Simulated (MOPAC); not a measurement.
# CHFSSe (SMILES FC(S)=[Se]): PM6-ORG

Aim: the vertical ionisation energy of CHFSSe at PM6-ORG, from 2 runs. 

Program for the calculation: MOPAC 23.2.5.

12 further runs of the same task are left out: 12 set aside as unsound or not needed.

## (1) The system as given

CHFSSe: 5 atoms, total charge 0, spin state singlet. SMILES: `FC(S)=[Se]`. The shape was relaxed beforehand at PM6-ORG. This is one conformer, not always the lowest.

Bond lengths: F1–C2 1.347 Å, C2–S3 1.783 Å, C2–Se4 1.757 Å, S3–H5 1.341 Å. Angles: F1–C2–S3 104.6°, F1–C2–Se4 117.6°, S3–C2–Se4 137.8°, C2–S3–H5 99.9°.

## (2) Vibrational wavenumbers at PM6-ORG

mol.mop

```
PM6-ORG FORCE THERMO(200,600,200) THREADS=1 AUX(PRECISION=6)
CHFSSe
FC(S)=[Se]
F     -0.744285 1    -0.408015 1     0.941475 1
C     -0.346755 1    -0.183499 1    -0.325348 1
S      1.256798 1     0.580339 1    -0.164301 1
Se    -1.433747 1    -0.669391 1    -1.617848 1
H      1.369608 1     0.598126 1     1.172097 1
```

Run with:

```bash
$ mopac mol.mop
```

mol.out:

```text
MOPAC v23.2.5
PM6-ORG CALCULATION RESULTS

 *  PM6-ORG    - The PM6-ORG Hamiltonian to be used
 *  FORCE      - FORCE CALCULATION SPECIFIED
 *  THREADS=1  - MULTI-THREADING NOT USED
 *  AUX        - OUTPUT AUXILIARY INFORMATION
 *  THERMO     - THERMODYNAMIC QUANTITIES TO BE CALCULATED
PM6-ORG FORCE THERMO(200,600,200) THREADS=1 AUX(PRECISION=6)
 CHFSSe
 FC(S)=[Se]
   ATOM   CHEMICAL          X               Y               Z
  NUMBER   SYMBOL      (ANGSTROMS)     (ANGSTROMS)     (ANGSTROMS)

     1       F         -0.74428500  *  -0.40801500  *   0.94147500  *
     2       C         -0.34675500  *  -0.18349900  *  -0.32534800  *
     3       S          1.25679800  *   0.58033900  *  -0.16430100  *
     4      Se         -1.43374700  *  -0.66939100  *  -1.61784800  *
     5       H          1.36960800  *   0.59812600  *   1.17209700  *

          CARTESIAN COORDINATES

    NO.       ATOM           X           Y           Z

     1         F         -0.7443     -0.4080      0.9415
     2         C         -0.3468     -0.1835     -0.3253
     3         S          1.2568      0.5803     -0.1643
     4        Se         -1.4337     -0.6694     -1.6178
     5         H          1.3696      0.5981      1.1721

           Empirical Formula: C H F S Se  =     5 atoms

      MOLECULAR POINT GROUP   :   Cs

      RHF CALCULATION, NO. OF DOUBLY OCCUPIED LEVELS = 12

 ALL CONVERGERS ARE NOW FORCED ON
 SHIFT=10, PULAY ON, CAMP-KING ON
 AND ITERATION COUNTER RESET

          HEAT OF FORMATION =      -7.070776 KCALS/MOLE

          CARTESIAN COORDINATE DERIVATIVES

   NUMBER  ATOM         X            Y            Z

     1       F      0.002342     0.001967    -0.001784
     2       C     -0.002898    -0.000941     0.003113
     3       S      0.000326     0.001891    -0.002194
     4      Se      0.000821    -0.001580    -0.000473
     5       H     -0.000591    -0.001337     0.001337

 DIPOLE           X         Y         Z       TOTAL
 POINT-CHG.     1.220     0.587     0.000     1.354
 HYBRID        -1.537     1.222     0.000     1.964
 SUM           -0.317     1.809     0.000     1.837

          GRADIENT NORM =   0.00688

          TIME FOR SCF CALCULATION =    0.17

          TIME FOR DERIVATIVES     =    0.00

          MOLECULAR WEIGHT =  143.04

          ROTATIONAL CONSTANTS IN CM(-1)

          A =    0.27764409   B =    0.06098701   C =    0.05000333

           PRINCIPAL MOMENTS OF INERTIA IN UNITS OF 10**(-40)*GRAM-CM**2

          A =      100.8224   B =      458.9953   C =      559.8178

          ORIENTATION OF MOLECULE IN FORCE CALCULATION

    NO.       ATOM         X         Y         Z

     1          F      -1.7123    0.4568    0.0000
     2          C      -0.3658    0.4568    0.0000
     3          S       0.0835    2.1828    0.0000
     4         Se       0.4483   -1.1006   -0.0000
     5          H      -1.1375    2.7379    0.0003

    FIRST DERIVATIVES WILL BE USED IN THE CALCULATION OF SECOND DERIVATIVES

          ESTIMATED TIME TO COMPLETE CALCULATION =        5.16 SECONDS

    FOR POINT-GROUP Cs   THERE ARE   2 UNIQUE SYMMETRY FUNCTIONS.

 STEP:   1 TIME =     0.01 SECS, INTEGRAL =      0.01 TIME LEFT: 172799.82
 STEP:   2 TIME =     0.01 SECS, INTEGRAL =      0.02 TIME LEFT: 172799.81
 STEP:   3 TIME =     0.00 SECS, INTEGRAL =      0.02 TIME LEFT: 172799.81
 STEP:   4 TIME =     0.01 SECS, INTEGRAL =      0.02 TIME LEFT: 172799.80
 STEP:   5 TIME =     0.01 SECS, INTEGRAL =      0.03 TIME LEFT: 172799.80
 STEP:   6 TIME =     0.01 SECS, INTEGRAL =      0.04 TIME LEFT: 172799.79
 STEP:   7 TIME =     0.01 SECS, INTEGRAL =      0.05 TIME LEFT: 172799.78
 STEP:   8 TIME =     0.01 SECS, INTEGRAL =      0.05 TIME LEFT: 172799.77
 STEP:   9 TIME =     0.00 SECS, INTEGRAL =      0.05 TIME LEFT: 172799.77
 STEP:  10 TIME =     0.00 SECS, INTEGRAL =      0.05 TIME LEFT: 172799.77
 STEP:  11 TIME =     0.01 SECS, INTEGRAL =      0.06 TIME LEFT: 172799.77
 STEP:  12 TIME =     0.01 SECS, INTEGRAL =      0.07 TIME LEFT: 172799.76
 STEP:  13 TIME =     0.00 SECS, INTEGRAL =      0.07 TIME LEFT: 172799.76
 STEP:  14 TIME =     0.01 SECS, INTEGRAL =      0.08 TIME LEFT: 172799.75
 STEP:  15 TIME =     0.00 SECS, INTEGRAL =      0.08 TIME LEFT: 172799.75

(To convert to Hartree/Bohr^2, multiply by (10^(-21) x N x a0^2)/(4.184 x 627.51) =  0.0642)

           FORCE MATRIX IN MILLIDYNES/ANGSTROM

                  F  1       C  2       S  3      Se  4       H  5
 ------------------------------------------------------------------
     F    1   7.250949
     C    2   6.079985   8.614566
     S    3   1.091333   1.946112   6.501974
    Se    4   0.895577   2.615535   0.771649   3.831649
     H    5   0.054564   0.424418   4.729083   0.054630   4.791732

          HEAT OF FORMATION =      -7.070776 KCALS/MOLE

          ZERO POINT ENERGY      10.858 KCAL/MOL

           NORMAL COORDINATE ANALYSIS (Total motion = 1 Angstrom)

   Root No.       1         2         3         4         5         6         7         8

                 1 A'      1 A"      2 A'      3 A'      2 A"      4 A'      5 A'      6 A'

                 236.2     259.8     303.5     461.2     462.6     819.7     925.3    1249.5

           1    0.2061   -0.0000   -0.0777   -0.1613   -0.0000    0.0010    0.0604   -0.2415
           2   -0.0038    0.0000    0.4411   -0.0587    0.0000   -0.0074    0.0103    0.0015
           3   -0.0000   -0.0248    0.0000    0.0000   -0.1420   -0.0000   -0.0000    0.0000
           4    0.2090   -0.0000   -0.0709   -0.1642    0.0000    0.0091   -0.0160    0.4127
           5    0.0657    0.0000   -0.0674    0.0278   -0.0000    0.3151   -0.1223   -0.0596
           6   -0.0000   -0.0188   -0.0000    0.0000    0.6893    0.0000   -0.0000   -0.0000
           7   -0.1082   -0.0000   -0.1192    0.0638   -0.0000   -0.0370   -0.0291   -0.0102
           8    0.1767    0.0000   -0.0340    0.1774    0.0000   -0.0707    0.0004    0.0022
           9    0.0000   -0.0237    0.0000    0.0000   -0.0843    0.0000    0.0000    0.0000
          10   -0.0343    0.0000    0.0801    0.0359   -0.0000    0.0104   -0.0043   -0.0022
          11   -0.0792   -0.0000   -0.0803   -0.0668    0.0000   -0.0241    0.0069    0.0040
          12   -0.0000    0.0066   -0.0000   -0.0000   -0.0371   -0.0000   -0.0000    0.0000
          13   -0.2503    0.0000   -0.1703    0.1583    0.0000    0.2345    0.3125    0.1323
          14   -0.1283   -0.0000   -0.1344    0.3646   -0.0000    0.5209    0.7126    0.2986
          15    0.0000    0.9260   -0.0000    0.0000    0.0474    0.0000    0.0000    0.0000

   Root No.       9

                 7 A'

                2877.2

           1    0.0001
           2    0.0004
           3   -0.0000
           4    0.0001
           5    0.0018
           6   -0.0000
           7   -0.0275
           8    0.0122
           9    0.0000
          10   -0.0000
          11   -0.0000
          12    0.0000
          13    0.8738
          14   -0.4157
          15   -0.0000

           MASS-WEIGHTED COORDINATE ANALYSIS (NORMAL COORDINATES)

   Root No.       1         2         3         4         5         6         7         8

                 1 A'      1 A"      2 A'      3 A'      2 A"      4 A'      5 A'      6 A'

                 236.2     259.8     303.5     461.2     462.6     819.7     925.3    1249.5

           1    0.4852   -0.0000   -0.1446   -0.4323   -0.0000    0.0034    0.2781   -0.5786
           2   -0.0090    0.0000    0.8211   -0.1574    0.0000   -0.0240    0.0474    0.0037
           3   -0.0000   -0.1139    0.0000    0.0000   -0.2441   -0.0000   -0.0000    0.0000
           4    0.3912   -0.0000   -0.1049   -0.3498    0.0000    0.0236   -0.0585    0.7863
           5    0.1230    0.0000   -0.0998    0.0593   -0.0000    0.8181   -0.4477   -0.1136
           6   -0.0000   -0.0687   -0.0000    0.0000    0.9422    0.0000   -0.0000   -0.0000
           7   -0.3308   -0.0000   -0.2883    0.2220   -0.0000   -0.1568   -0.1742   -0.0316
           8    0.5404    0.0000   -0.0822    0.6176    0.0000   -0.2999    0.0023    0.0069
           9    0.0000   -0.1414    0.0000    0.0000   -0.1883    0.0000    0.0000    0.0000
          10   -0.1644    0.0000    0.3038    0.1960   -0.0000    0.0691   -0.0400   -0.0109
          11   -0.3801   -0.0000   -0.3050   -0.3649    0.0000   -0.1605    0.0645    0.0195
          12   -0.0000    0.0622   -0.0000   -0.0000   -0.1299   -0.0000   -0.0000    0.0000
          13   -0.1357    0.0000   -0.0730    0.0977    0.0000    0.1764    0.3313    0.0730
          14   -0.0696   -0.0000   -0.0576    0.2250   -0.0000    0.3917    0.7554    0.1648
          15    0.0000    0.9790   -0.0000    0.0000    0.0188    0.0000    0.0000    0.0000

   Root No.       9

                 7 A'

                2877.2

           1    0.0003
           2    0.0017
           3   -0.0000
           4    0.0002
           5    0.0063
           6   -0.0000
           7   -0.1579
           8    0.0702
           9    0.0000
          10   -0.0001
          11   -0.0003
          12    0.0000
          13    0.8894
          14   -0.4231
          15   -0.0000

          DESCRIPTION OF VIBRATIONS

 VIBRATION          1    1A'         ATOM PAIR     ENERGY CONTRIBUTION    RADIAL
 FREQUENCY           236.20         F 1 -- S 3         +27.4% (208.1%)      4.5%
 TRANSITION DIPOLE   0.1474         C 2 -- S 3         +27.1% (206.8%)      7.1%
 TRAVEL (Ang.)       0.1792         C 2 -- Se4         +18.3% (169.9%)      6.3%
 REDUCED MASS        8.8856         F 1 -- Se4         +17.4% (165.6%)     17.2%
 EFFECTIVE MASS     64.1494
 FORCE CONSTANT      0.2921

 VIBRATION          2    1A"         ATOM PAIR     ENERGY CONTRIBUTION    RADIAL
 FREQUENCY           259.80         S 3 -- H 5         +96.1% ( 98.2%)      0.0%
 TRANSITION DIPOLE   0.4467         C 2 -- Se4          +1.7% ( 13.0%)      0.0%
 TRAVEL (Ang.)       0.5245         F 1 -- S 3          +1.0% ( 10.2%)      0.0%
 REDUCED MASS        0.9433         C 2 -- S 3          +0.5% (  7.2%)      0.0%
 EFFECTIVE MASS      1.3954
 FORCE CONSTANT      0.0375

 VIBRATION          3    2A'         ATOM PAIR     ENERGY CONTRIBUTION    RADIAL
 FREQUENCY           303.48         F 1 -- S 3         +32.0% (101.9%)     63.6%
 TRANSITION DIPOLE   0.6491         F 1 -- Se4         +28.6% ( 96.5%)     71.1%
 TRAVEL (Ang.)       0.1352         F 1 -- C 2         +19.5% ( 79.5%)      0.2%
 REDUCED MASS       12.1570         C 2 -- S 3         +10.1% ( 57.3%)      2.5%
 EFFECTIVE MASS     34.8992
 FORCE CONSTANT      0.6597

 VIBRATION          4    3A'         ATOM PAIR     ENERGY CONTRIBUTION    RADIAL
 FREQUENCY           461.24         F 1 -- S 3         +26.5% (106.6%)     98.9%
 TRANSITION DIPOLE   0.5485         C 2 -- S 3         +23.9% (101.2%)     73.3%
 TRAVEL (Ang.)       0.1253         C 2 -- Se4         +18.0% ( 87.9%)     82.7%
 REDUCED MASS        9.3174         F 1 -- Se4         +16.3% ( 83.5%)     91.0%
 EFFECTIVE MASS     32.9167
 FORCE CONSTANT      1.1679

 VIBRATION          5    2A"         ATOM PAIR     ENERGY CONTRIBUTION    RADIAL
 FREQUENCY           462.56         F 1 -- C 2         +34.7% ( 94.8%)      0.0%
 TRANSITION DIPOLE   0.1453         C 2 -- S 3         +32.9% ( 92.3%)      0.0%
 TRAVEL (Ang.)       0.1233         C 2 -- Se4         +31.7% ( 90.5%)      0.0%
 REDUCED MASS        9.5957         F 1 -- S 3          +0.4% ( 10.0%)      0.0%
 EFFECTIVE MASS     13.5960
 FORCE CONSTANT      1.2097

 VIBRATION          6    4A'         ATOM PAIR     ENERGY CONTRIBUTION    RADIAL
 FREQUENCY           819.70         C 2 -- S 3         +32.1% ( 88.7%)     99.1%
 TRANSITION DIPOLE   3.2849         C 2 -- Se4         +28.4% ( 83.4%)     82.2%
 TRAVEL (Ang.)       0.1179         F 1 -- C 2         +26.1% ( 79.9%)      0.1%
 REDUCED MASS        5.9175         S 3 -- H 5         +12.1% ( 54.4%)      0.0%
 EFFECTIVE MASS     12.9572
 FORCE CONSTANT      2.3426

 VIBRATION          7    5A'         ATOM PAIR     ENERGY CONTRIBUTION    RADIAL
 FREQUENCY           925.26         S 3 -- H 5         +49.5% ( 81.8%)      2.7%
 TRANSITION DIPOLE   1.0401         F 1 -- C 2         +17.4% ( 48.6%)     31.6%
 TRAVEL (Ang.)       0.2553         C 2 -- Se4         +11.7% ( 39.9%)     75.5%
 REDUCED MASS        1.1183         C 2 -- S 3         +11.4% ( 39.2%)     76.5%
 EFFECTIVE MASS      5.2314
 FORCE CONSTANT      0.5641

 VIBRATION          8    6A'         ATOM PAIR     ENERGY CONTRIBUTION    RADIAL
 FREQUENCY          1249.55         F 1 -- C 2         +45.8% ( 97.4%)     99.3%
 TRANSITION DIPOLE   3.7638         C 2 -- S 3         +20.1% ( 64.6%)      1.2%
 TRAVEL (Ang.)       0.0883         C 2 -- Se4         +20.1% ( 64.5%)     36.3%
 REDUCED MASS        6.9153         F 1 -- S 3          +6.6% ( 37.1%)     52.6%
 EFFECTIVE MASS     13.7685
 FORCE CONSTANT      6.3617

 VIBRATION          9    7A'         ATOM PAIR     ENERGY CONTRIBUTION    RADIAL
 FREQUENCY          2877.18         S 3 -- H 5         +99.8% (100.0%)    100.0%
 TRANSITION DIPOLE   0.7636         F 1 -- S 3          +0.1% (  3.2%)     14.9%
 TRAVEL (Ang.)       0.1549         C 2 -- S 3          +0.1% (  3.2%)      1.7%
 REDUCED MASS        0.9771
 EFFECTIVE MASS      1.3103
 FORCE CONSTANT      4.7657

      SYMMETRY NUMBER FOR POINT-GROUP Cs  =  1

          SYSTEM IS A GROUND STATE

 FC(S)=[Se]
 CHFSSe

          MOLECULE IS NOT LINEAR

          THERE ARE  9 GENUINE VIBRATIONS IN THIS SYSTEM
          THIS THERMODYNAMICS CALCULATION IS LIMITED TO
          MOLECULES WHICH HAVE NO INTERNAL ROTATIONS

                    CALCULATED THERMODYNAMIC PROPERTIES
                                          *
   TEMP. (K)   PARTITION FUNCTION   H.O.F.    ENTHALPY  HEAT CAPACITY ENTROPY
                                   KCAL/MOL   CAL/MOLE    CAL/K/MOL  CAL/K/MOL

 298.00  VIB.     0.3471D+01                  1277.6719     9.1247     6.7606
         ROT.     0.1816D+06                   888.2803     2.9808    27.0447
         INT.     0.6303D+06                  2165.9522    12.1055    33.8052
         TRA.     0.1654D+28                  1480.4672     4.9680    40.7827
         TOT.                       -7.071    3646.4194    17.0735    74.5879

 200.00  VIB.     0.1762D+01                   505.8852     6.4508     3.6554
         ROT.     0.9983D+05                   596.1613     2.9808    25.8560
         INT.     0.1759D+06                  1102.0465     9.4316    29.5114
         TRA.     0.9093D+27                   993.6021     4.9680    38.8016
         TOT.                       -8.622    2095.6486    14.3996    68.3130

 400.00  VIB.     0.7305D+01                  2311.1140    11.0185     9.7294
         ROT.     0.2824D+06                  1192.3226     2.9808    27.9221
         INT.     0.2063D+07                  3503.4366    13.9994    37.6515
         TRA.     0.2572D+28                  1987.2043     4.9680    42.2452
         TOT.                       -5.227    5490.6408    18.9674    79.8967

 600.00  VIB.     0.2958D+02                  4759.9477    13.2296    14.6638
         ROT.     0.5187D+06                  1788.4838     2.9808    29.1307
         INT.     0.1534D+08                  6548.4315    16.2104    43.7945
         TRA.     0.4725D+28                  2980.8064     4.9680    44.2595
         TOT.                       -1.188    9529.2379    21.1784    88.0541

   *: NOTE: HEATS OF FORMATION ARE RELATIVE TO THE
            ELEMENTS IN THEIR STANDARD STATE AT 298K
              (=  Standard Enthalpy of Formation).

            Hvib:  Zero-point energy is not included.
                   frequencies of less than zero cm-1 are not included.
            Hrot = (3/2)RT
            Htra = (3/2)RT + pV = (5/2)RT

            Heat capacity is Cp, not Cv

           FORCE CONSTANT IN CARTESIAN COORDINATES (Millidynes/A)

    ATOM   CHEMICAL       X               Y               Z
   NUMBER   SYMBOL  FORCE CONSTANT  FORCE CONSTANT  FORCE CONSTANT

      1       F        7.206877        0.780434        0.154801
      2       C        7.106096        4.559247        1.346251
      3       S        5.190384        3.766454        0.169858
      4      Se        1.067964        3.089643        0.179290
      5       H        3.963938        1.263397        0.038484

 *                    *
 * JOB ENDED NORMALLY *
 *                    *

 TOTAL JOB TIME:             0.28 SECONDS

 == MOPAC DONE ==
```

Run time: 0.3 s. Hardware: 1 thread of Arm Neoverse V2, shared host.

(Part 1 of 2 ends here.)
